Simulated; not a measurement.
# Na3W: candidate structures

Aim: relax 2 candidate structures of Na3W by the same steps and rank them by energy.

Program: an electronic-structure code. Level of theory: DFT PBE, scalar-relativistic, plane waves, PAW. These are calculated values, not measurements.

### 1 The starting structure

It takes space group Pm-3m (No. 221, cubic). Conventional cell: a = 4.243 Å, b = 4.243 Å, c = 4.243 Å, α = 90.00°, β = 90.00°, γ = 90.00°. Around Na (site symmetry 4/mmm) lie 8 Na at 3.00 Å and 4 W at 3.00 Å. Around W (site symmetry m-3m) lie 12 Na at 3.00 Å.

Coordinates:

```
Na W
1.0
     4.24298    0.00000    0.00000
     0.00000    4.24298    0.00000
     0.00000    0.00000    4.24298
Na W
3 1
Direct
  0.00000 0.50000 0.50000
  0.50000 0.00000 0.50000
  0.50000 0.50000 0.00000
  0.00000 0.00000 0.00000
```

This is candidate A: Cu3Au (L1_2) type (Pm-3m, No. 221).

### 2 Probe: one point at the start (candidate A)

File input.yaml:

```yaml
crystal:
  lattice:
    - [4.2429777861, 0.0, 0.0]
    - [0.0, 4.2429777861, 0.0]
    - [0.0, 0.0, 4.2429777861]
  atoms:
    - { symbol: Na, position: [0.0, 0.5, 0.5] }
    - { symbol: Na, position: [0.5, 0.0, 0.5] }
    - { symbol: Na, position: [0.5, 0.5, 0.0] }
    - { symbol: W, position: [0.0, 0.0, 0.0] }
basis:
  ecutwfc: 420
kpoints:
  mp_grid: { grid: [4, 4, 4] }
hamiltonian:
  xc: pbe
scf:
  occupations: { method: gaussian, width: 0.1 }
  lower_state_search: "off"
output:
  forces: true
  stress: true
  eigenvalues: true
```

Command:

```console
dft run input.yaml --threads 1 --pin off --max-ram 2560MiB --backend cpu --events-out ev --progress --plain --runs-dir out
```

The program printed (excerpt; [...] marks lines left out):

```text
Warning: RAYON_NUM_THREADS=1 ignored (pool sized by the plan → 1); use --threads N
[...]
Pseudopotentials: kind: paw
Pseudopotential: Na, paw, valence charge 9, recommended cutoff 420 eV (normal), Na.paw
Pseudopotential: W, paw, valence charge 14, recommended cutoff 420 eV (normal), W.paw
Functional definition: PBE
[...]
Crystal: 4 atoms, lattice volume = 76.386 Å³
Basis set: ecut = 420 eV, 1503 PW (Γ), exchange–correlation on 60×60×60 points (8 copies of the dense FFT grid, shifted against one another)
Bands: 25, of which v1, the nominal top of the filled ones, is band 21 counted from 1 (20 counted from 0)
Symmetry: 48 space group operations
Space group: Pm-3m (ITA 221), of the structure as read, at distance tolerance 4.2e-5 Å
[...]
SCF converged after 7 iterations
Free energy (F): -14837.087266 eV
[...]
E sigma→0 (E₀):  -14837.070373 eV
Entropy (-TS):   -0.033785 eV (-8.446 meV/atom)
Fermi energy:    7.945841 eV
[...]
--- Forces (eV/Å), atoms counted from 1 ---
  atom   1  Na     0.00000000    -0.00000000    -0.00000000
  atom   2  Na     0.00000000    -0.00000000    -0.00000000
  atom   3  Na     0.00000000    -0.00000000     0.00000000
  atom   4  W     -0.00000000    -0.00000000     0.00000000
[...]
--- Stress (GPa, compression-positive) ---
       10.379768       0.000000       0.000000
        0.000000      10.379768       0.000000
        0.000000       0.000000      10.379768
  P = ⅓ Tr σ = 10.3798 GPa (103.798 kbar)
--- Band table (eV; the first three rows and the last of 10) ---
[... band rows left out ...]
[...]
```

Wall time 1.5 s (1 thread of Arm Neoverse V1, shared host); peak memory 0.29 GiB.

Read-out: pressure 10.4 GPa, largest force 0.00 eV/Å, gap on this mesh none (metal). Stress or forces are large, so a loose relaxation on a coarse mesh comes first.

### 3 Rough relaxation on the coarse mesh (candidate A)

Changes to input.yaml since step 2:

```diff
@@ -23 +23,6 @@
   eigenvalues: true
+relax:
+  adjacent_minimum: "off"
+  f_tol: 0.04
+  max_steps: 70
+  cell: { stress_tol: 0.4 }
```

Command:

```console
dft run input.yaml --threads 1 --pin off --max-ram 2560MiB --backend cpu --events-out ev --progress --plain --runs-dir out
```

The program printed:

```text
Warning: RAYON_NUM_THREADS=1 ignored (pool sized by the plan → 1); use --threads N
Engine: dft, aarch64-unknown-linux-gnu
[... 4 set-up lines as earlier in the session ...]
  parameter kappa = 0.804
  parameter beta = 0.06672455060314922
  exchange = pbe_x(kappa = kappa, mu = beta*pi^2/3)
  correlation = pbe_c(beta = beta)
Crystal: 4 atoms, lattice volume = 76.386 Å³
Basis set: ecut = 420 eV, 1503 PW (Γ), exchange–correlation on 60×60×60 points (8 copies of the dense FFT grid, shifted against one another)
Bands: 25, of which v1, the nominal top of the filled ones, is band 21 counted from 1 (20 counted from 0)
[... 2 set-up lines as earlier in the session ...]
k-points: 10 of 64
Non-local potential: Na, projectors of the file, l = 0: 3, l = 1: 2, l = 2: 1
Non-local potential: W, projectors of the file, l = 0: 3, l = 1: 2, l = 2: 2, l = 3: 1
PAW form: soft (Blöchl's): semilocal exchange-correlation on the pseudo side does not see the compensation charge
PAW one-centre angular grid: Na, 110 points (default); XC on 64 Gauss nodes
PAW one-centre angular grid: W, 590 points (default); XC on 64 Gauss nodes
Initial density: superposition of atomic densities (neutral atoms: chi_scale 0, normalization atom), corrected by the library's trained network
Initial wavefunctions: pseudopotential atomic-orbital guess
Functional: x = pbe(κ = 0.804, μ = 0.2195149727645171), c = pbe(β = 0.06672455060314922)
SCF iter   1: F=—  HF=-14837.088782 eV  |F-HF|=—  |Δ(HF+E_count)|=         —  Δρ=5.99e-3  dr2=3.73e-2  ethr=1.77e-3  ⟨swp⟩=5.4  Hψ=983  notcnv=0
preconditioner: auto → Kerker (q_TF=auto, 2.460 Å⁻¹)  [metal: Δε(μ)=0.075 eV  Ē_g=3.057 eV  σ=0.100 eV  W_gap=0.40  n_scr=18 (ndim 8)  ℏωp=12.7 eV  f_vac=0.000  D(μ)=6.03/eV (n_scr^D=80)]
SCF iter   2: F=—  HF=-14837.087515 eV  |F-HF|=—  |Δ(HF+E_count)|=   1.27e-3  Δρ=3.61e-3  dr2=1.27e-2  ethr=9.10e-5  ⟨swp⟩=1.1  Hψ=331  notcnv=0
SCF iter   3: F=—  HF=-14837.087327 eV  |F-HF|=—  |Δ(HF+E_count)|=   1.88e-4  Δρ=4.33e-4  dr2=8.62e-5  ethr=3.09e-5  ⟨swp⟩=2.0  Hψ=279  notcnv=0
SCF iter   4: F=—  HF=-14837.087269 eV  |F-HF|=—  |Δ(HF+E_count)|=   5.86e-5  Δρ=1.27e-4  dr2=2.39e-5  ethr=2.10e-7  ⟨swp⟩=2.2  Hψ=417  notcnv=0
SCF iter   5: F=—  HF=-14837.087266 eV  |F-HF|=—  |Δ(HF+E_count)|=   2.95e-6  Δρ=4.24e-5  dr2=1.36e-6  ethr=5.83e-8  ⟨swp⟩=2.6  Hψ=358  notcnv=0
SCF iter   6: F=—  HF=-14837.087266 eV  |F-HF|=—  |Δ(HF+E_count)|=   1.94e-7  Δρ=1.74e-5  dr2=3.73e-7  ethr=3.32e-9  ⟨swp⟩=2.9  Hψ=448  notcnv=0
SCF iter   7: F=-14837.087266 eV  HF=-14837.087266 eV  |F-HF|=1.17e-8  |Δ(HF+E_count)|=   3.38e-8  Δρ=5.21e-6  dr2=4.48e-8  ethr=2.44e-10  ⟨swp⟩=3.3  Hψ=1030  notcnv=0
SCF 1 converged in 7 iterations: F = -14837.087266 eV  dr2 = 4.48e-8
relax step   1: F+E_penalty+E_count = -14837.08726597 eV  Δ(F+E_penalty+E_count) = +0.000e0 eV  max|allowed force component| = 2.387e-28 eV/Å  Δτ_max = 0.0000 Å  P = +10.380 GPa  Ω = 76.386 Å³  (7 SCF iters, dr2 threshold 1.00e-7 eV, accepted)
Crystal: 4 atoms, lattice volume = 88.111 Å³
Basis set: ecut = 420 eV, 1743 PW (Γ), exchange–correlation on 60×60×60 points (8 copies of the dense FFT grid, shifted against one another)
Initial density: handed on by an earlier stage of this run
Initial wavefunctions: those handed on with the density
iter 1 solved again at ethr=2.59e-4 eV; its pass at ethr=3.10e-3 eV (dr2=1.06e-1 eV) is discarded
SCF iter   1: F=—  HF=-14837.569254 eV  |F-HF|=—  |Δ(HF+E_count)|=         —  Δρ=7.55e-3  dr2=1.11e-1  ethr=2.59e-4  ⟨swp⟩=1.0  Hψ=1229  notcnv=0
preconditioner: auto → Kerker (q_TF=auto, 2.402 Å⁻¹)  [metal: Δε(μ)=0.013 eV  Ē_g=2.706 eV  σ=0.100 eV  W_gap=0.08  n_scr=18 (ndim 8)  ℏωp=11.9 eV  f_vac=0.000  D(μ)=8.85/eV (n_scr^D=122)]
SCF iter   2: F=—  HF=-14837.558849 eV  |F-HF|=—  |Δ(HF+E_count)|=   1.04e-2  Δρ=3.98e-3  dr2=3.23e-2  ethr=2.59e-4  ⟨swp⟩=1.0  Hψ=250  notcnv=0
SCF iter   3: F=—  HF=-14837.554849 eV  |F-HF|=—  |Δ(HF+E_count)|=   4.00e-3  Δρ=6.67e-4  dr2=7.14e-4  ethr=7.88e-5  ⟨swp⟩=2.0  Hψ=277  notcnv=0
SCF iter   4: F=—  HF=-14837.554780 eV  |F-HF|=—  |Δ(HF+E_count)|=   6.83e-5  Δρ=2.42e-4  dr2=6.96e-5  ethr=1.74e-6  ⟨swp⟩=3.0  Hψ=420  notcnv=0
SCF iter   5: F=—  HF=-14837.554971 eV  |F-HF|=—  |Δ(HF+E_count)|=   1.91e-4  Δρ=8.61e-5  dr2=1.78e-5  ethr=1.70e-7  ⟨swp⟩=2.0  Hψ=279  notcnv=0
SCF iter   6: F=—  HF=-14837.554971 eV  |F-HF|=—  |Δ(HF+E_count)|=   4.07e-7  Δρ=2.65e-5  dr2=2.39e-6  ethr=4.33e-8  ⟨swp⟩=1.3  Hψ=256  notcnv=0
SCF iter   7: F=-14837.554970 eV  HF=-14837.554970 eV  |F-HF|=3.21e-8  |Δ(HF+E_count)|=   3.20e-7  Δρ=8.63e-6  dr2=9.96e-8  ethr=9.76e-10  ⟨swp⟩=5.1  Hψ=901  notcnv=0
SCF 2 converged in 7 iterations: F = -14837.554970 eV  dr2 = 9.96e-8
relax step   2: F+E_penalty+E_count = -14837.55497030 eV  Δ(F+E_penalty+E_count) = -4.677e-1 eV  max|allowed force component| = 1.096e-28 eV/Å  Δτ_max = 0.0000 Å  P = +3.178 GPa  Ω = 88.111 Å³  energy of the carried Pulay correction = -1.017e-3 eV  (7 SCF iters, dr2 threshold 4.00e-7 eV, accepted)
Crystal: 4 atoms, lattice volume = 94.497 Å³
Basis set: ecut = 420 eV, 1839 PW (Γ), exchange–correlation on 60×60×60 points (8 copies of the dense FFT grid, shifted against one another)
iter 1 solved again at ethr=1.47e-4 eV; its pass at ethr=3.10e-3 eV (dr2=6.03e-2 eV) is discarded
SCF iter   1: F=—  HF=-14837.637865 eV  |F-HF|=—  |Δ(HF+E_count)|=         —  Δρ=5.06e-3  dr2=6.08e-2  ethr=1.47e-4  ⟨swp⟩=1.0  Hψ=1340  notcnv=0
preconditioner: auto → Kerker (q_TF=auto, 2.374 Å⁻¹)  [metal: Δε(μ)=0.053 eV  Ē_g=2.555 eV  σ=0.100 eV  W_gap=0.29  n_scr=18 (ndim 8)  ℏωp=11.5 eV  f_vac=0.000  D(μ)=9.35/eV (n_scr^D=122)]
SCF iter   2: F=—  HF=-14837.632463 eV  |F-HF|=—  |Δ(HF+E_count)|=   5.40e-3  Δρ=2.66e-3  dr2=1.79e-2  ethr=1.47e-4  ⟨swp⟩=1.0  Hψ=250  notcnv=0
SCF iter   3: F=—  HF=-14837.630114 eV  |F-HF|=—  |Δ(HF+E_count)|=   2.35e-3  Δρ=4.70e-4  dr2=5.48e-4  ethr=4.37e-5  ⟨swp⟩=2.0  Hψ=277  notcnv=0
SCF iter   4: F=—  HF=-14837.630044 eV  |F-HF|=—  |Δ(HF+E_count)|=   7.02e-5  Δρ=1.59e-4  dr2=2.73e-5  ethr=1.34e-6  ⟨swp⟩=2.0  Hψ=282  notcnv=0
SCF iter   5: F=—  HF=-14837.630463 eV  |F-HF|=—  |Δ(HF+E_count)|=   4.19e-4  Δρ=7.09e-5  dr2=1.22e-5  ethr=6.65e-8  ⟨swp⟩=2.0  Hψ=296  notcnv=0
SCF iter   6: F=—  HF=-14837.630462 eV  |F-HF|=—  |Δ(HF+E_count)|=   7.51e-7  Δρ=1.57e-5  dr2=8.60e-7  ethr=2.98e-8  ⟨swp⟩=1.9  Hψ=273  notcnv=0
SCF iter   7: F=-14837.630462 eV  HF=-14837.630462 eV  |F-HF|=1.70e-8  |Δ(HF+E_count)|=   8.79e-8  Δρ=5.49e-6  dr2=5.55e-8  ethr=9.76e-10  ⟨swp⟩=3.8  Hψ=737  notcnv=0
SCF 3 converged in 7 iterations: F = -14837.630462 eV  dr2 = 5.55e-8
relax step   3: F+E_penalty+E_count = -14837.63046233 eV  Δ(F+E_penalty+E_count) = -7.549e-2 eV  max|allowed force component| = 8.152e-30 eV/Å  Δτ_max = 0.0000 Å  P = +0.760 GPa  Ω = 94.497 Å³  energy of the carried Pulay correction = -1.513e-3 eV  (7 SCF iters, dr2 threshold 4.00e-7 eV, accepted)
Crystal: 4 atoms, lattice volume = 96.700 Å³
Basis set: ecut = 420 eV, 1863 PW (Γ), exchange–correlation on 60×60×60 points (8 copies of the dense FFT grid, shifted against one another)
iter 1 solved again at ethr=1.40e-5 eV; its pass at ethr=3.10e-3 eV (dr2=5.75e-3 eV) is discarded
SCF iter   1: F=—  HF=-14837.636536 eV  |F-HF|=—  |Δ(HF+E_count)|=         —  Δρ=1.69e-3  dr2=7.10e-3  ethr=1.40e-5  ⟨swp⟩=1.9  Hψ=1197  notcnv=0
preconditioner: auto → Kerker (q_TF=auto, 2.365 Å⁻¹)  [metal: Δε(μ)=0.055 eV  Ē_g=2.508 eV  σ=0.100 eV  W_gap=0.30  n_scr=18 (ndim 8)  ℏωp=11.3 eV  f_vac=0.000  D(μ)=8.87/eV (n_scr^D=92)]
SCF iter   2: F=—  HF=-14837.635825 eV  |F-HF|=—  |Δ(HF+E_count)|=   7.11e-4  Δρ=8.69e-4  dr2=2.03e-3  ethr=1.40e-5  ⟨swp⟩=1.2  Hψ=255  notcnv=0
SCF iter   3: F=—  HF=-14837.635548 eV  |F-HF|=—  |Δ(HF+E_count)|=   2.77e-4  Δρ=1.29e-4  dr2=3.52e-5  ethr=4.94e-6  ⟨swp⟩=2.0  Hψ=279  notcnv=0
SCF iter   4: F=—  HF=-14837.636008 eV  |F-HF|=—  |Δ(HF+E_count)|=   4.60e-4  Δρ=5.67e-5  dr2=3.30e-6  ethr=8.59e-8  ⟨swp⟩=3.0  Hψ=412  notcnv=0
SCF iter   5: F=—  HF=-14837.636008 eV  |F-HF|=—  |Δ(HF+E_count)|=   9.52e-8  Δρ=1.71e-5  dr2=6.97e-7  ethr=8.06e-9  ⟨swp⟩=2.2  Hψ=330  notcnv=0
SCF iter   6: F=-14837.636008 eV  HF=-14837.636008 eV  |F-HF|=2.87e-8  |Δ(HF+E_count)|=   4.85e-9  Δρ=4.83e-6  dr2=7.78e-8  ethr=9.76e-10  ⟨swp⟩=4.0  Hψ=744  notcnv=0
SCF 4 converged in 6 iterations: F = -14837.636008 eV  dr2 = 7.78e-8
relax step   4: F+E_penalty+E_count = -14837.63600795 eV  Δ(F+E_penalty+E_count) = -5.546e-3 eV  max|allowed force component| = 1.165e-29 eV/Å  Δτ_max = 0.0000 Å  P = +0.081 GPa  Ω = 96.700 Å³  energy of the carried Pulay correction = -1.675e-3 eV  (6 SCF iters, dr2 threshold 4.00e-7 eV, accepted)
Basis set: ecut = 420 eV, 1863 PW (Γ), exchange–correlation on 64×64×64 points (8 copies of the dense FFT grid, shifted against one another)
Initial wavefunctions: pseudopotential atomic-orbital guess (no wavefunctions were taken with the density)
iter 1 solved again at ethr=7.79e-8 eV; its pass at ethr=3.10e-3 eV (dr2=3.19e-5 eV) is discarded
SCF iter   1: F=—  HF=-14837.636428 eV  |F-HF|=—  |Δ(HF+E_count)|=         —  Δρ=7.24e-4  dr2=2.63e-5  ethr=7.79e-8  ⟨swp⟩=3.0  Hψ=1535  notcnv=0
preconditioner: auto → Kerker (q_TF=auto, 2.365 Å⁻¹)  [metal: Δε(μ)=0.055 eV  Ē_g=2.509 eV  σ=0.100 eV  W_gap=0.30  n_scr=18 (ndim 8)  ℏωp=11.3 eV  f_vac=0.000  D(μ)=8.49/eV (n_scr^D=92)]
SCF iter   2: F=—  HF=-14837.639659 eV  |F-HF|=—  |Δ(HF+E_count)|=   3.23e-3  Δρ=3.59e-4  dr2=4.59e-6  ethr=6.41e-8  ⟨swp⟩=2.0  Hψ=443  notcnv=0
SCF iter   3: F=—  HF=-14837.640574 eV  |F-HF|=—  |Δ(HF+E_count)|=   9.15e-4  Δρ=1.05e-4  dr2=9.83e-7  ethr=1.12e-8  ⟨swp⟩=2.0  Hψ=385  notcnv=0
SCF iter   4: F=—  HF=-14837.640648 eV  |F-HF|=—  |Δ(HF+E_count)|=   7.38e-5  Δρ=1.03e-5  dr2=4.52e-8  ethr=2.40e-9  ⟨swp⟩=2.0  Hψ=385  notcnv=0
SCF iter   5: F=—  HF=-14837.640649 eV  |F-HF|=—  |Δ(HF+E_count)|=   6.12e-7  Δρ=1.07e-6  dr2=3.18e-9  ethr=1.10e-10  ⟨swp⟩=2.6  Hψ=358  notcnv=0
SCF iter   6: F=-14837.640649 eV  HF=-14837.640649 eV  |F-HF|=3.27e-10  |Δ(HF+E_count)|=   1.32e-9  Δρ=4.24e-7  dr2=5.56e-10  ethr=6.24e-12  ⟨swp⟩=3.5  Hψ=698  notcnv=0
SCF 5 converged in 6 iterations: F = -14837.640649 eV  dr2 = 5.56e-10
relax step   5: F+E_penalty+E_count = -14837.64064867 eV  Δ(F+E_penalty+E_count) = -4.641e-3 eV  max|allowed force component| = 1.232e-29 eV/Å  Δτ_max = 0.0000 Å  P = +0.200 GPa  Ω = 96.700 Å³  stress off target by 2.00e-1 GPa  SCF on the basis re-selected at this cell (its energy is not comparable with the rows above)  (6 SCF iters)
basis re-selected at this cell: Δ(F+E_penalty+E_count) = -4.641e-3 eV, ΔP = +0.119 GPa vs the last step (what re-selecting the basis moved, of the pressure what is left beyond the Pulay correction that the steps carried, after the strain that the cell walked since its last selection, with what the two solves' SCF thresholds leave and, on support functions, any second-order correction that the steps lacked; it is no measure of the basis error at this ecutwfc). The dense FFT grid was sized anew with the basis: this SCF ran on 32×32×32 points, the steps before it on 30×30×30, so part of this shift can come from that change (see relax.cell in the input reference). This SCF's stress stands 2.00e-1 GPa from its target on what of the cell is left free (relax.cell.stress_tol is 4.00e-1 GPa) and its largest allowed force component is 1.23e-29 eV/Å (relax.f_tol is 4.00e-2 eV/Å): within both
SCF converged after 6 iterations
Free energy (F): -14837.640649 eV
Harris-Foulkes:  -14837.640649 eV  (|F-HF|=3.27e-10)
Internal energy: -14837.598285 eV  (E = F + TS)
E sigma→0 (E₀):  -14837.619467 eV
Entropy (-TS):   -0.042364 eV (-10.591 meV/atom)
Fermi energy:    5.617805 eV
--- Per-component energies (eV) ---
  E_band       = -888.956839
  E_kinetic    = 805.314507
  E_local      = -4931.780969  (includes V_loc(G=0)·N_el)
  E_nonlocal   = 352.267630
  E_hartree    = 1755.237227
  E_xc         = -377.473035
  E_vxc        = -380.646741  (∫ρ·V_xc dr)
  E_paw        = -9352.483674  (= ΣΔE_a)
  E_vpaw       = -244.586032  (= ΣTr[D̂ρ^β])
  E_aug_tail   = -0.000150  (compensation charges beyond the density's cutoff)
  E_ewald      = -3088.679822
  E_smearing   = -0.042364  (= −TS)
  E_closure    = 0.000000  (closes the sum)
  Σ components = -14837.640649   (vs F -14837.640649, Δ=0.00e0)
--- Forces (eV/Å), atoms counted from 1 ---
  atom   1  Na     0.00000000    -0.00000000     0.00000000
  atom   2  Na     0.00000000     0.00000000    -0.00000000
  atom   3  Na     0.00000000    -0.00000000     0.00000000
  atom   4  W     -0.00000000    -0.00000000    -0.00000000
  max |Σ_I F_I| component: 4.33e-29 eV/Å
--- Stress (GPa, compression-positive) ---
        0.200109       0.000000       0.000000
        0.000000       0.200109      -0.000000
        0.000000      -0.000000       0.200109
  P = ⅓ Tr σ = 0.2001 GPa (2.001 kbar)
--- Band table (eV; the first three rows and the last of 10) ---
  k-point 0: bands = ["-68.1540", "-46.0417", "-46.0283", "-46.0283", "-32.3623", "-32.3623", "-32.3623", "-18.0444", "-18.0444", "-18.0444", "-17.9319", "-17.9319", "-17.9319", "-17.9240", "-17.9240", "-17.9240", "1.1055", "4.9017", "4.9017", "5.9077", "5.9077", "5.9077", "8.4054", "8.5261", "8.5261"]
  k-point 1: bands = ["-68.1539", "-46.0400", "-46.0300", "-46.0283", "-32.3631", "-32.3622", "-32.3622", "-18.0386", "-18.0386", "-18.0346", "-17.9373", "-17.9354", "-17.9354", "-17.9331", "-17.9266", "-17.9266", "1.5716", "4.8077", "4.9822", "5.7009", "5.7009", "5.9388", "6.5498", "9.0906", "9.0906"]
  k-point 2: bands = ["-68.1539", "-46.0373", "-46.0328", "-46.0283", "-32.3639", "-32.3621", "-32.3621", "-18.0320", "-18.0320", "-18.0210", "-17.9544", "-17.9409", "-17.9409", "-17.9343", "-17.9279", "-17.9279", "2.3989", "3.9142", "5.0661", "5.5327", "5.5327", "5.9704", "6.2561", "9.8363", "9.8363"]
  k-point 9: bands = ["-68.1539", "-46.0327", "-46.0327", "-46.0327", "-32.3639", "-32.3639", "-32.3639", "-18.1084", "-17.9869", "-17.9869", "-17.9869", "-17.9763", "-17.9763", "-17.8987", "-17.8987", "-17.8987", "4.8287", "4.8287", "4.8287", "5.0851", "6.4026", "6.4026", "6.7311", "6.7311", "6.7311"]
--- Relaxed structure (4 steps of the walk, 4 accepted, 1 SCFs on fresh bases) ---
  F+E_penalty+E_count = -14837.64064867 eV   max|allowed force component| = 1.232e-29 eV/Å   (the final SCF, on the basis selected at the relaxed cell)
  cell:  # Å, volume = 96.7001 Å³
    - [4.589961471494408, -1.0402027876716476e-33, -1.79753461476142e-33]
    - [-1.4253887765490946e-33, 4.589961471494408, 0.0]
    - [-1.79753461476142e-33, 0.0, 4.589961471494408]
  atoms:
    - { symbol: Na, position: [-1.0591232769637816e-34, 0.5, 0.5] }
    - { symbol: Na, position: [0.5, 4.387796433138568e-34, 0.5] }
    - { symbol: Na, position: [0.5, 0.5, 3.02606650561451e-34] }
    - { symbol: W, position: [1.966943228650551e-34, -2.874763180333447e-34, -1.8156399033691732e-34] }
```

It took 7.7 s on 1 thread of Arm Neoverse V1, shared host; peak memory 0.33 GiB.

The steps of the relaxation:

```csv
step,energy from step 1 (eV/cell),largest force component (eV/Å),pressure (GPa),volume (Å³)
1,0.0000,0.0000,10.38,76.39
2,-0.4677,0.0000,3.18,88.11
3,-0.5432,0.0000,0.76,94.50
4,-0.5487,0.0000,0.08,96.70
5,-0.5534,0.0000,0.20,96.70
```

Step 1 is the start. Step 5 repeats the geometry before it on a plane-wave basis chosen anew for that cell, so its energy need not be comparable with the rows above.

|  | before | after | change |
| --- | --- | --- | --- |
| a (Å) | 4.243 | 4.590 | +8.2 % |
| b (Å) | 4.243 | 4.590 | +8.2 % |
| c (Å) | 4.243 | 4.590 | +8.2 % |
| volume (Å³/atom) | 19.10 | 24.18 | +26.6 % |
| shortest distance (Å) | 3.000 | 3.246 | +8.2 % |
| space group (0.01 Å) | Pm-3m | Pm-3m | same |

Forces and stress were held to the start's 48 operations: a distortion of lower symmetry was not tested.

### 4 Full relaxation (candidate A)

File input.yaml:

```yaml
crystal:
  lattice:
    - [4.5899614715, 0.0, 0.0]
    - [0.0, 4.5899614715, 0.0]
    - [0.0, 0.0, 4.5899614715]
  atoms:
    - { symbol: Na, position: [0.0, 0.5, 0.5] }
    - { symbol: Na, position: [0.5, 0.0, 0.5] }
    - { symbol: Na, position: [0.5, 0.5, 0.0] }
    - { symbol: W, position: [0.0, 0.0, 0.0] }
basis:
  ecutwfc: 420
kpoints:
  mp_grid: { grid: [10, 10, 10] }
hamiltonian:
  xc: pbe
scf:
  occupations: { method: gaussian, width: 0.1 }
output:
  forces: true
  stress: true
  eigenvalues: true
relax:
  adjacent_minimum: "off"
  f_tol: 0.01
  max_steps: 80
  cell: { stress_tol: 0.05 }
```

Command:

```console
dft run input.yaml --threads 1 --pin off --max-ram 2560MiB --backend cpu --events-out ev --progress --plain --runs-dir out
```

The program printed (excerpt; [...] marks lines left out):

```text
Warning: RAYON_NUM_THREADS=1 ignored (pool sized by the plan → 1); use --threads N
[...]
[... 4 set-up lines as earlier in the session ...]
[...]
Crystal: 4 atoms, lattice volume = 96.700 Å³
[...]
  cell:  # Å, volume = 97.7471 Å³
    - [4.606466554382081, -2.246918268451775e-34, 3.2098832406453934e-35]
    - [-1.925929944387236e-34, 4.606466554382081, 0.0]
    - [3.2098832406453934e-35, 0.0, 4.606466554382081]
  atoms:
    - { symbol: Na, position: [-4.370792734116904e-37, 0.5, 0.5] }
    - { symbol: Na, position: [0.5, -4.200058643824175e-37, 0.5] }
    - { symbol: Na, position: [0.5, 0.5, -5.326903645906462e-37] }
    - { symbol: W, position: [-3.933713461392121e-36, 3.99517773436625e-37, 2.3219836405233337e-37] }
```

Wall time 30 s (1 thread of Arm Neoverse V1, shared host); peak memory 0.4 GiB.

Step by step:

```csv
step,energy from step 1 (eV/cell),largest force component (eV/Å),pressure (GPa),volume (Å³)
1,0.0000,0.0000,0.28,96.70
2,-0.0008,0.0000,0.10,97.37
3,-0.0009,0.0000,0.00,97.75
4,-0.0009,0.0000,0.00,97.75
```

Step 1 is the start. Step 4 repeats the geometry before it on a plane-wave basis chosen anew for that cell, so its energy need not be comparable with the rows above.

|  | before | after | change |
| --- | --- | --- | --- |
| a (Å) | 4.590 | 4.606 | +0.4 % |
| b (Å) | 4.590 | 4.606 | +0.4 % |
| c (Å) | 4.590 | 4.606 | +0.4 % |
| volume (Å³/atom) | 24.18 | 24.44 | +1.1 % |
| shortest distance (Å) | 3.246 | 3.257 | +0.4 % |
| space group (0.01 Å) | Pm-3m | Pm-3m | same |

The run keeps the 48 symmetry operations of the start, so it could not have lowered the symmetry.

(Continued in part 2 of 3.)
